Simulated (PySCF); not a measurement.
# 3-ethylcyclopentanone: NMR shifts and electronic excitations in gas and solvents

Aim: compute the NMR shifts and electronic excitations of 3-ethylcyclopentanone (`CC[C@@H]1CCC(=O)C1`), and see what a dielectric continuum does where one was used.

Computed with PySCF 2.14.0, with density-fitted response routines of our own, on a single molecule, in the gas phase or a continuum. Atoms are numbered from 0 throughout.

## 1. The starting structure

20 atoms, charge 0, multiplicity 1; geometry from: GFN2-xTB. The atoms were then displaced at random by about 0.01 Å, so the start is not that level's minimum.

Bonds of the start (Å): C0–C1 1.55, C1–C2 1.54, C2–C3 1.50, C3–C4 1.56, C4–C5 1.52, C5–O6 1.19, C5–C7 1.53, C7–C2 1.52, C0–H8 1.05, C0–H9 1.10, C0–H10 1.07, C1–H11 1.09, C1–H12 1.11, C2–H13 1.09, C3–H14 1.08, C3–H15 1.10, C4–H16 1.09, C4–H17 1.08, C7–H18 1.10, C7–H19 1.09.

## 2. Optimising the geometry at PBE0-D3(BJ)/def2-SVP

Job settings and geometry (Å):

```
{"job": {"xc": "PBE0", "basis": "def2-SVP", "d3": "d3bj", "grid": 1, "shake": 0.01, "kind": "geom"}, "charge": 0, "multiplicity": 1}
C      2.539920    -0.235710     0.635090
C      1.523180     0.413830    -0.344740
C      0.137860    -0.253620    -0.298080
C     -0.804580     0.336080    -1.304220
C     -2.205620    -0.108110    -0.788230
C     -2.046390    -0.167830     0.724330
O     -2.923400    -0.285070     1.526260
C     -0.551180    -0.077080     1.042510
H      2.616030    -1.271070     0.458150
H      2.187750    -0.076480     1.668030
H      3.490530     0.245660     0.532040
H      1.925650     0.335630    -1.352760
H      1.393450     1.492470    -0.126790
H      0.264640    -1.317680    -0.486490
H     -0.650620    -0.023980    -2.314540
H     -0.766590     1.437320    -1.286560
H     -3.018240     0.573600    -1.057950
H     -2.467200    -1.099450    -1.120960
H     -0.289850    -0.821970     1.806460
H     -0.406330     0.918850     1.467620
```

Command:

```sh
$ OMP_NUM_THREADS=1 python probes_run.py task.json out
```

The driver reads the jobs from task.json and runs them one after another.

Standard output:

```text
step   0  E = -348.54904247  max force = 0.040886
step   1  E = -348.55614513  max force = 0.007150
step   2  E = -348.55632727  max force = 0.001429
step   3  E = -348.55633675  max force = 0.000751
step   4  E = -348.55634084  max force = 0.000957
step   5  E = -348.55633708  max force = 0.001140
step   6  E = -348.55633688  max force = 0.000695
step   7  E = -348.55633819  max force = 0.000266
optimisation converged
```

Run time: 2.8 min. Hardware: 1 thread of Arm Neoverse N1, shared host; peak memory 0.7 GiB.

Along the way:

```csv
step,energy from step 0 (eV),largest force component (eV/Å)
0,0.0000,2.1024
1,-0.1933,0.3677
2,-0.1982,0.0735
3,-0.1985,0.0386
4,-0.1986,0.0492
5,-0.1985,0.0586
6,-0.1985,0.0357
7,-0.1985,0.0137
```

Distances of close pairs at the start and the end, largest changes first:

```csv
bond,before (Å),after (Å),change (Å)
C0–H8,1.053,1.102,+0.049
C2–C3,1.499,1.537,+0.038
C3–C4,1.558,1.524,-0.034
C0–C1,1.554,1.521,-0.034
C0–H10,1.071,1.100,+0.030
C4–H17,1.078,1.105,+0.027
C2–H13,1.088,1.107,+0.019
C1–C2,1.538,1.521,-0.017
```

The final coordinates are the input of the step that follows.

```csv
at the end point,value
point group (found at 0.08 Å tolerance),C1
"rotational constants (GHz, main isotopes)","4.148, 1.262, 1.022"
dipole moment (D),2.97
```

## 3. Shielding tensors: PBE0/pcSseg-1 in acetone

Job settings and geometry (Å):

```
{"job": {"kind": "nmr", "xc": "PBE0", "basis": "pcSseg-1", "solvent": "acetone", "pop": true}, "charge": 0, "multiplicity": 1}
C      2.577332    -0.337905     0.561866
C      1.585472     0.288719    -0.405346
C      0.178064    -0.279382    -0.303916
C     -0.809386     0.304727    -1.327317
C     -2.184648    -0.076750    -0.793710
C     -2.016575    -0.104290     0.720042
O     -2.904422    -0.161209     1.528322
C     -0.528434    -0.043812     1.032153
H      2.654929    -1.426171     0.404189
H      2.278787    -0.176832     1.609587
H      3.584103     0.088775     0.437955
H      1.945198     0.160204    -1.441050
H      1.536485     1.380071    -0.236012
H      0.231053    -1.372335    -0.472712
H     -0.615839    -0.051449    -2.349940
H     -0.702519     1.403899    -1.342403
H     -3.015451     0.581990    -1.084097
H     -2.465748    -1.100255    -1.101179
H     -0.271933    -0.736911     1.845862
H     -0.320957     0.977962     1.403485
```

Level: GIAO PBE0/pcSseg-1 NMR shielding, non-relativistic, IEF-PCM acetone.

Standard output:

```text
coarse grid: 16128 points
cycle   1  E = -348.5688825776  dE =  9.645e-01  |g| = 7.880e-01  |ddm| = 3.877e+00
cycle   2  E = -348.3295802151  dE =  2.393e-01  |g| = 1.389e+00  |ddm| = 1.891e+00
cycle   3  E = -348.6890816512  dE = -3.595e-01  |g| = 1.693e-01  |ddm| = 1.361e+00
cycle   4  E = -348.6955718078  dE = -6.490e-03  |g| = 4.437e-02  |ddm| = 1.683e-01
cycle   5  E = -348.6960155442  dE = -4.437e-04  |g| = 8.745e-03  |ddm| = 4.361e-02
cycle   6  E = -348.6960315375  dE = -1.599e-05  |g| = 3.028e-03  |ddm| = 9.221e-03
cycle   7  E = -348.6960334949  dE = -1.957e-06  |g| = 5.895e-04  |ddm| = 3.014e-03
final grid: 154128 points
cycle   8  E = -348.7564037706  dE = -4.025e-05  |g| = 1.262e-02  |ddm| = 3.824e-02
cycle   9  E = -348.7563422993  dE =  6.147e-05  |g| = 2.202e-02  |ddm| = 2.669e-02
cycle  10  E = -348.7564368179  dE = -9.452e-05  |g| = 2.329e-03  |ddm| = 1.752e-02
cycle  11  E = -348.7564379655  dE = -1.148e-06  |g| = 1.605e-04  |ddm| = 1.770e-03
cycle  12  E = -348.7564379706  dE = -5.090e-09  |g| = 8.079e-05  |ddm| = 2.630e-04
cycle  13  E = -348.7564379721  dE = -1.457e-09  |g| = 2.219e-05  |ddm| = 8.735e-05
cycle  14  E = -348.7564379722  dE = -1.151e-10  |g| = 3.360e-06  |ddm| = 2.094e-05
converged SCF energy = -348.7564379722

GIAO shielding tensors (ppm)
atom      isotropic    diamagn.    paramagn.     s11        s22        s33       span
  0 C      169.738     245.974     -76.236    158.364    165.122    185.726     27.362
  1 C      152.594     245.718     -93.125    139.388    148.415    169.977     30.589
  2 C      143.440     249.266    -105.826    125.623    139.732    164.966     39.343
  3 C      151.727     248.521     -96.794    130.516    149.279    175.386     44.870
  4 C      142.303     252.957    -110.654    123.929    135.853    167.127     43.198
  5 C      -44.749     251.046    -295.795   -106.946    -92.019     64.718    171.664
  6 O     -271.246     397.025    -668.270   -810.705   -361.050    358.018   1168.724
  7 C      137.563     252.070    -114.507    121.377    135.055    156.258     34.882
  8 H       30.355      29.101       1.254     26.288     28.253     36.522     10.234
  9 H       30.252      29.711       0.541     25.266     29.884     35.606     10.339
 10 H       30.082      27.041       3.041     25.440     27.155     37.652     12.212
 11 H       29.652      30.700      -1.048     24.423     29.501     35.030     10.607
 12 H       30.225      31.358      -1.133     25.813     30.119     34.741      8.928
 13 H       29.472      33.628      -4.156     26.334     28.406     33.676      7.343
 14 H       29.270      30.683      -1.413     24.955     27.593     35.262     10.307
 15 H       29.919      31.479      -1.560     25.327     29.637     34.794      9.468
 16 H       29.100      28.460       0.640     25.019     27.581     34.699      9.680
 17 H       29.016      29.026      -0.010     25.117     27.165     34.767      9.650
 18 H       28.947      31.470      -2.523     24.752     28.750     33.340      8.589
 19 H       29.662      31.378      -1.716     26.003     28.797     34.185      8.183
```

Run time: 54 s. Hardware: 1 thread of Arm Neoverse N1, shared host; peak memory 1.1 GiB.

Shifts follow as δ = σ(reference) − σ, with reference shieldings (ppm) from runs at the same level and on the same kind of geometry: 1H TMS 31.24, 13C TMS 185.4, 17O H2O 342.8. The references are single molecules in the same continuum, so shifts against H2O, NH3, PH3, H3PO4 or CFCl3 are not on the usual liquid scales and can be off by tens of ppm. Atoms listed in one row are averaged.

```csv
atoms,environment,σ (ppm),δ (ppm)
C5,ketone carbonyl carbon,-44.7,230.2
C7,sp3 CH2 α to a carbonyl,137.6,47.9
C4,sp3 CH2 α to a carbonyl,142.3,43.1
C2,sp3 CH in a ring,143.4,42.0
C3,sp3 CH2 in a ring,151.7,33.7
C1,sp3 CH2,152.6,32.8
C0,methyl carbon,169.7,15.7
H18,hydrogen on an sp3 CH2 α to a carbonyl,28.95,2.29
H17,hydrogen on an sp3 CH2 α to a carbonyl,29.02,2.22
H16,hydrogen on an sp3 CH2 α to a carbonyl,29.10,2.14
H14,hydrogen on an sp3 CH2 in a ring,29.27,1.97
H13,hydrogen on an sp3 CH in a ring,29.47,1.77
H11,hydrogen on an sp3 CH2,29.65,1.59
H19,hydrogen on an sp3 CH2 α to a carbonyl,29.66,1.58
H15,hydrogen on an sp3 CH2 in a ring,29.92,1.32
H12,hydrogen on an sp3 CH2,30.22,1.02
"H8, H9, H10",hydrogen on a methyl carbon,30.23,1.01
O6,ketone oxygen,-271.2,614.0
```

The run also stored atomic charges by several schemes (e):

```csv
atoms,Mulliken,IAO,Hirshfeld,ESP fit
C0,-0.28,-0.41,-0.12,-0.27
C1,-0.20,-0.24,-0.06,0.01
C2,-0.39,-0.10,-0.02,0.21
C3,-0.16,-0.26,-0.07,-0.15
C4,-0.22,-0.33,-0.08,-0.19
C5,0.21,0.41,0.18,0.62
O6,-0.42,-0.46,-0.30,-0.60
C7,-0.17,-0.33,-0.08,-0.37
```

Mayer bond orders: C0–C1 1.06, C1–C2 1.02, C2–C3 0.99, C3–C4 1.03, C4–C5 0.99, C5–O6 1.99, C5–C7 1.00, C7–C2 0.98.

Ring of atoms C2, C3, C4, C5, C7: NICS(0) 0.3, NICS(1) -2.9, NICS(1)zz -2.2 ppm (means of both faces).

## 4. NMR shieldings: PBE0/pcSseg-1 in methanol

Same as in step 3 but for these lines:

```diff
@@ -1,2 +1,2 @@
-{"job": {"kind": "nmr", "xc": "PBE0", "basis": "pcSseg-1", "solvent": "acetone", "pop": true}, "charge": 0, "multiplicity": 1}
+{"job": {"kind": "nmr", "xc": "PBE0", "basis": "pcSseg-1", "solvent": "methanol", "pop": false}, "charge": 0, "multiplicity": 1}
 C      2.577332    -0.337905     0.561866
```

Level: GIAO PBE0/pcSseg-1 NMR shielding, non-relativistic, IEF-PCM methanol.

Standard output:

```text
coarse grid: 16128 points
cycle   1  E = -348.5694003269  dE =  9.640e-01  |g| = 7.875e-01  |ddm| = 3.877e+00
cycle   2  E = -348.3321196052  dE =  2.373e-01  |g| = 1.385e+00  |ddm| = 1.880e+00
cycle   3  E = -348.6893875144  dE = -3.573e-01  |g| = 1.686e-01  |ddm| = 1.351e+00
cycle   4  E = -348.6958194957  dE = -6.432e-03  |g| = 4.410e-02  |ddm| = 1.672e-01
cycle   5  E = -348.6962580396  dE = -4.385e-04  |g| = 8.684e-03  |ddm| = 4.326e-02
cycle   6  E = -348.6962738289  dE = -1.579e-05  |g| = 3.000e-03  |ddm| = 9.148e-03
cycle   7  E = -348.6962757499  dE = -1.921e-06  |g| = 5.828e-04  |ddm| = 2.977e-03
final grid: 154128 points
cycle   8  E = -348.7566453234  dE = -4.033e-05  |g| = 1.260e-02  |ddm| = 3.823e-02
cycle   9  E = -348.7565845035  dE =  6.082e-05  |g| = 2.193e-02  |ddm| = 2.659e-02
cycle  10  E = -348.7566782851  dE = -9.378e-05  |g| = 2.321e-03  |ddm| = 1.742e-02
cycle  11  E = -348.7566794249  dE = -1.140e-06  |g| = 1.595e-04  |ddm| = 1.763e-03
cycle  12  E = -348.7566794299  dE = -5.028e-09  |g| = 8.045e-05  |ddm| = 2.608e-04
cycle  13  E = -348.7566794314  dE = -1.445e-09  |g| = 2.206e-05  |ddm| = 8.686e-05
cycle  14  E = -348.7566794315  dE = -1.129e-10  |g| = 3.344e-06  |ddm| = 2.082e-05
converged SCF energy = -348.7566794315

GIAO shielding tensors (ppm)
atom      isotropic    diamagn.    paramagn.     s11        s22        s33       span
  0 C      169.759     245.985     -76.226    158.386    165.140    185.752     27.367
  1 C      152.622     245.722     -93.101    139.424    148.433    170.009     30.585
  2 C      143.447     249.257    -105.810    125.588    139.757    164.996     39.408
  3 C      151.742     248.526     -96.784    130.500    149.307    175.420     44.920
  4 C      142.277     252.961    -110.685    123.891    135.783    167.157     43.266
  5 C      -45.025     251.076    -296.101   -106.899    -92.926     64.750    171.649
  6 O     -269.581     397.102    -666.683   -807.363   -359.491    358.112   1165.475
  7 C      137.541     252.079    -114.537    121.330    135.012    156.282     34.952
  8 H       30.354      29.103       1.251     26.287     28.253     36.522     10.235
  9 H       30.252      29.714       0.538     25.265     29.884     35.606     10.340
 10 H       30.084      27.043       3.041     25.441     27.156     37.654     12.213
 11 H       29.651      30.700      -1.049     24.420     29.501     35.031     10.611
 12 H       30.221      31.356      -1.136     25.808     30.115     34.739      8.931
 13 H       29.465      33.624      -4.159     26.326     28.399     33.670      7.344
 14 H       29.267      30.680      -1.412     24.950     27.589     35.262     10.312
 15 H       29.914      31.477      -1.563     25.321     29.631     34.789      9.468
 16 H       29.099      28.455       0.644     25.017     27.583     34.698      9.682
 17 H       29.009      29.017      -0.008     25.106     27.161     34.761      9.655
 18 H       28.946      31.470      -2.523     24.747     28.754     33.338      8.591
 19 H       29.653      31.371      -1.718     25.992     28.791     34.177      8.185
```

Run time: 50 s. Hardware: 1 thread of Arm Neoverse N1, shared host; peak memory 1 GiB.

Key values: δ C5 230.5, C7 47.9, C4 43.2, C2 42.0, H18 2.29, H17 2.23 ppm.

[end of part 1 of 2]
